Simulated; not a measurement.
# 6 CH3CN in a periodic box: molecular dynamics, part 3 of 3

Purpose: to see how the packed molecules move, order and perhaps react. The start is relaxed first. Runs: 20 steps of 0.5 fs under a Langevin thermostat at 1000 K; 30 steps of 0.5 fs at constant energy, with velocities drawn for 1000 K. The molecules were packed at random to 0.784 g/cm³.

DFT r2SCAN+D3(BJ), plane waves, PAW, scalar-relativistic, no spin polarisation.

## (10) Frames and traces

One step in 3; energies are changes from step 0; msd is the mean square displacement from the start, the centre of mass held:

```
time (fs)  T (K)  potential energy change (meV/atom)  total energy change (meV/atom)  msd H (Å²)  msd N (Å²)  msd C (Å²)
      0.0   1000                                 0.0                            0.00       0.000       0.000       0.000
      1.5    888                                14.5                            0.43       0.004       0.001       0.000
      3.0    909                                11.6                            0.24       0.014       0.002       0.002
      4.5    972                                 3.7                            0.19       0.026       0.005       0.004
      6.0    949                                 6.7                            0.28       0.043       0.008       0.007
      7.5    915                                11.0                            0.36       0.062       0.013       0.010
      9.0    951                                 6.5                            0.34       0.083       0.018       0.014
     10.5   1004                                -0.5                            0.05       0.105       0.025       0.018
     12.0    868                                16.9                            0.27       0.128       0.032       0.023
     13.5    766                                29.8                            0.40       0.150       0.041       0.028
     15.0    817                                23.2                            0.14       0.166       0.051       0.033
```

time (fs), T (K) and a bar:
```
      0.0       1000 #############################
      0.5        974 ##########################
      1.5        888 ###############
      2.0        870 #############
      2.5        880 ##############
      3.5        941 ######################
      4.0        963 #########################
      4.5        972 ##########################
      5.0        970 ##########################
      6.0        949 #######################
      6.5        935 #####################
      7.0        923 ####################
      8.0        916 ###################
      8.5        928 ####################
      9.0        951 #######################
     10.0       1000 #############################
     10.5       1004 ##############################
     11.0        982 ###########################
     11.5        933 #####################
     12.5        807 #####
     13.0        771 #
     13.5        766 
     14.5        804 #####
     15.0        817 ######
```

Pair distribution over the second half of the run:

```
r (Å)  g H–H  g C–H  g C–C
 0.68   0.00   0.00   0.00
 0.84   0.00   0.00   0.00
 1.00   0.00   8.31   0.00
 1.16   0.00   9.60   0.00
 1.32   0.00   0.27   3.50
 1.48   0.11   0.00   7.45
 1.64   3.21   0.00   0.45
 1.80   5.20   0.07   0.00
 1.96   1.30   1.48   0.00
 2.12   0.15   2.96   0.00
 2.28   0.46   0.46   0.00
 2.44   0.94   0.01   0.00
 2.60   0.62   0.23   0.00
 2.76   0.94   0.32   0.00
 2.92   1.06   0.81   0.00
 3.08   0.96   1.07   0.00
 3.24   0.53   1.21   0.26
 3.40   0.40   1.18   0.83
 3.56   0.94   0.86   0.80
 3.72   1.17   0.65   2.10
 3.88   0.63   0.92   1.43
```

First peaks of g(r) (not always the tallest), and, where a minimum follows, the mean number of second-named atoms round a first-named one up to the next minimum:

```
pair  peak (Å)  height  minimum (Å)  neighbours
 H–H      1.72     5.3         2.12         2.0
 C–H      1.08    14.8         1.40         1.5
 C–C      1.40     8.3         1.72         1.0
```

## (11) Snapshots as a file

Extended XYZ, with forces in eV/Å:

```xyz
36
Lattice="8.052 0.000 0.000 0.000 8.052 0.000 0.000 0.000 8.052" Properties=species:S:1:pos:R:3:forces:R:3 pbc="T T T" time_fs=5.0 T=970 dE=0.1422
C     2.552    2.139    3.665   -0.190   -0.792    0.849
C     3.211    3.096    4.515    0.842   -0.690   -0.873
N     3.988    3.775    5.017    0.155    0.720    0.790
H     1.733    2.616    3.194   -1.020    0.362   -0.615
H     3.207    1.768    2.858   -0.115    0.025    0.549
H     2.131    1.326    4.304    0.404    0.360   -0.653
C     4.441    6.915    3.797   -2.512   -0.309    0.627
C     5.344    6.196    2.982    0.977   -0.608   -1.174
N     6.012    5.598    2.245   -0.391    0.413    0.665
H     4.918    7.585    4.511    0.109    0.420   -0.477
H     3.623    7.393    3.114    1.582   -0.581    1.379
H     3.962    6.156    4.492    0.220    0.656   -0.958
C     7.070    2.402    4.606    1.968   -1.482    0.549
C     6.740    1.231    5.420   -1.523   -2.063    3.325
N     6.291    0.456    6.216    1.846    2.593   -3.201
H     7.945    2.958    4.986    0.076   -0.652    0.078
H     7.332    2.072    3.585   -0.788    0.720    0.078
H     6.306    3.077    4.857   -1.566    0.997   -0.967
C     3.873    6.509    7.289    1.805   -1.099    2.332
C     3.709    7.570    8.267    0.555   -1.335   -1.019
N     3.592    8.417    9.021   -0.255    1.251    1.129
H     4.857    6.648    6.817   -0.437    0.132   -0.138
H     3.978    5.494    7.848   -0.726    1.639   -1.125
H     3.060    6.619    6.633   -0.964   -0.624   -1.116
C     6.307    3.506   -0.056   -0.998   -0.331   -2.737
C     7.209    2.816    0.740   -2.112    1.114   -2.197
N     7.936    2.248    1.364    3.608   -2.610    3.223
H     6.615    3.507   -1.165   -0.363    0.315    1.826
H     5.318    3.046   -0.001    0.053   -0.136   -0.063
H     6.229    4.453    0.399   -0.174    1.578   -0.051
C     1.295    5.739    2.336    1.352   -0.301    3.037
C     1.128    5.632    3.916    0.050    0.335   -6.010
N     0.822    5.405    4.979   -0.513   -0.414    3.120
H     2.273    5.223    2.203   -0.415    0.483   -0.217
H     0.543    5.069    1.846    0.258    1.385    0.439
H     1.454    6.840    2.131   -0.800   -1.473   -0.404
36
Lattice="8.052 0.000 0.000 0.000 8.052 0.000 0.000 0.000 8.052" Properties=species:S:1:pos:R:3:forces:R:3 pbc="T T T" time_fs=10.0 T=1000 dE=0.0031
C     2.589    2.103    3.658   -2.270    0.360   -2.646
C     3.183    3.102    4.474    1.284   -0.073    0.528
N     3.957    3.775    5.016   -0.781    0.055   -0.021
H     1.720    2.470    2.939    1.644   -0.421    1.516
H     3.336    1.739    2.964    0.369    0.131   -0.293
H     2.201    1.194    4.085   -0.191   -0.009    0.983
C     4.413    6.900    3.855    0.207    1.134   -0.686
C     5.346    6.261    2.953   -0.123   -0.728   -0.084
N     5.965    5.586    2.245   -0.026    0.696    0.472
H     4.891    7.750    4.373   -0.004   -0.742    0.250
H     3.675    7.432    3.224   -0.057   -0.673    0.233
H     3.998    6.135    4.518   -0.037    0.354   -0.067
C     7.032    2.409    4.595   -0.451    0.043    1.618
C     6.797    1.163    5.405   -2.193    0.324    0.885
N     6.230    0.447    6.152    1.838    1.118   -1.654
H     7.899    2.901    5.028    0.252    0.102   -0.011
H     7.261    2.247    3.544   -0.399   -0.105   -0.059
H     6.157    3.127    4.826    1.094   -1.309   -0.800
C     3.929    6.553    7.254   -2.113    0.106   -0.734
C     3.721    7.510    8.287   -0.004    3.298    1.449
N     3.532    8.375    9.064    0.403   -2.093   -1.453
H     4.890    6.551    6.764    0.146    0.143    0.075
H     3.672    5.660    7.743    0.373   -1.918    0.454
H     3.040    6.594    6.551    1.162    0.385    0.310
C     6.280    3.572    0.009   -1.975    1.240   -1.864
C     7.198    2.806    0.739    2.299   -0.747    1.043
N     8.032    2.281    1.365   -1.058    0.407   -0.590
H     6.463    3.635   -1.121    0.070   -0.322    1.626
H     5.272    3.098    0.127    0.612    0.525   -0.134
H     6.241    4.630    0.408    0.046   -1.308   -0.321
C     1.316    5.738    2.417    1.009   -0.493    1.841
C     1.146    5.624    3.842   -2.433   -1.429    5.517
N     0.904    5.404    5.003    1.274    1.140   -4.807
H     2.289    5.283    2.368    0.752   -0.022   -1.089
H     0.600    5.157    1.891   -0.743   -0.221   -0.485
H     1.346    6.776    2.226    0.025    1.049   -1.003
36
Lattice="8.052 0.000 0.000 0.000 8.052 0.000 0.000 0.000 8.052" Properties=species:S:1:pos:R:3:forces:R:3 pbc="T T T" time_fs=15.0 T=817 dE=0.8347
C     2.597    2.064    3.613    3.264   -1.778    1.087
C     3.176    3.104    4.441   -0.061   -0.852    0.032
N     3.915    3.777    5.017   -0.273    0.382    0.167
H     1.927    2.290    2.890   -2.278    1.381   -2.025
H     3.504    1.741    3.038   -0.703    0.115    0.152
H     2.258    1.108    4.049    0.085    0.829    0.668
C     4.397    6.903    3.903    0.735    0.875   -2.117
C     5.344    6.313    2.924   -1.741   -0.142    1.645
N     5.919    5.583    2.252    0.848    0.050   -0.429
H     4.877    7.781    4.310    0.192   -0.283    0.980
H     3.624    7.402    3.308   -0.280   -0.599   -0.043
H     4.010    6.136    4.566    0.194    0.137    0.108
C     6.998    2.409    4.611    2.243   -2.019    0.099
C     6.819    1.109    5.400    0.606    4.857   -3.938
N     6.194    0.452    6.065   -1.423   -3.088    2.699
H     7.889    2.857    5.056   -0.340    0.551   -0.296
H     7.108    2.396    3.514    0.647   -1.044    0.393
H     6.129    2.983    4.651   -1.493    0.976    1.178
C     3.950    6.588    7.218   -1.425   -3.180    2.026
C     3.736    7.499    8.325    0.585   -0.200   -2.136
N     3.476    8.308    9.091   -0.148    0.636    1.150
H     4.930    6.490    6.743   -0.167    0.159    0.724
H     3.501    5.569    7.666    1.709    1.517   -0.866
H     3.190    6.647    6.475   -0.613    0.973   -0.761
C     6.224    3.651    0.059    1.051   -2.055   -0.021
C     7.222    2.790    0.750    1.988    0.502    0.855
N     8.116    2.316    1.362   -2.466    0.855   -1.582
H     6.358    3.713   -0.999    0.349   -0.527   -0.853
H     5.273    3.222    0.244   -1.117   -0.224    0.128
H     6.259    4.643    0.389    0.185    1.149    0.993
C     1.356    5.734    2.522    0.296    1.202   -4.659
C     1.123    5.594    3.851   -0.475   -0.017    1.103
N     1.002    5.418    4.966   -0.389   -0.255    2.438
H     2.395    5.368    2.310   -0.975    0.287   -0.258
H     0.566    5.253    1.889    0.814   -0.266    0.627
H     1.232    6.797    2.143    0.576   -0.901    0.735
```

On run 2: The temperature starts at 1000 K and averages 889 K in the second half, where it ranges from 766 to 1004 K. The total energy strays from its start by at most 0.49 meV/atom, 0.4 % of the mean kinetic energy, which is good for a step of 0.5 fs. Over the second half H atoms stand 0.3 Å (root mean square) from where they began, and the farthest move is 0.8 Å.

## (12) Outcome

This closing draws on all 3 parts.

| quantity | value |
| --- | --- |
| relaxation of the start | 11 moves, 1.688 eV lower |
| run 1: length | 20 steps of 0.5 fs |
| run 1: temperature, first and last step | 972 and 681 K |
| run 1: temperature, second half | mean 561 K, from 479 to 681 K |
| run 1: potential energy, second half | +64 meV/atom from this run's first step |
| run 1: mean square displacement, second half | H 0.047, C 0.006, N 0.004 Å² |
| run 2: length | 30 steps of 0.5 fs |
| run 2: temperature, first and last step | 1000 and 817 K |
| run 2: temperature, second half | mean 889 K, from 766 to 1004 K |
| run 2: potential energy, second half | +14 meV/atom from this run's first step |
| run 2: largest change of the total energy | 0.49 meV/atom |
| run 2: mean square displacement, second half | H 0.116, N 0.030, C 0.021 Å² |

In words: Mean temperatures of the second halves: 561 K, 889 K. In the last run: over the second half H atoms stand 0.3 Å (root mean square) from where they began, and the farthest move is 0.8 Å. Averages from a run of 15 fs with 36 atoms are rough. The nuclei move classically, without zero-point motion, which matters most for hydrogen.

Wall-clock times with 36 atoms in the input: r2SCAN-D3(BJ) relaxation, 6.2 min; r2SCAN-D3(BJ) dynamics run (2 runs), 10 to 12 min each. They ran on one thread of Intel Xeon Platinum 8488C (Sapphire Rapids). Launch command: `dft run input.yaml --threads 1 --pin off --max-ram 3072MiB --backend cpu --events-out ev --progress --plain --runs-dir out`. This isn't a like-for-like benchmark. The hosts were shared, and the program was a development build.
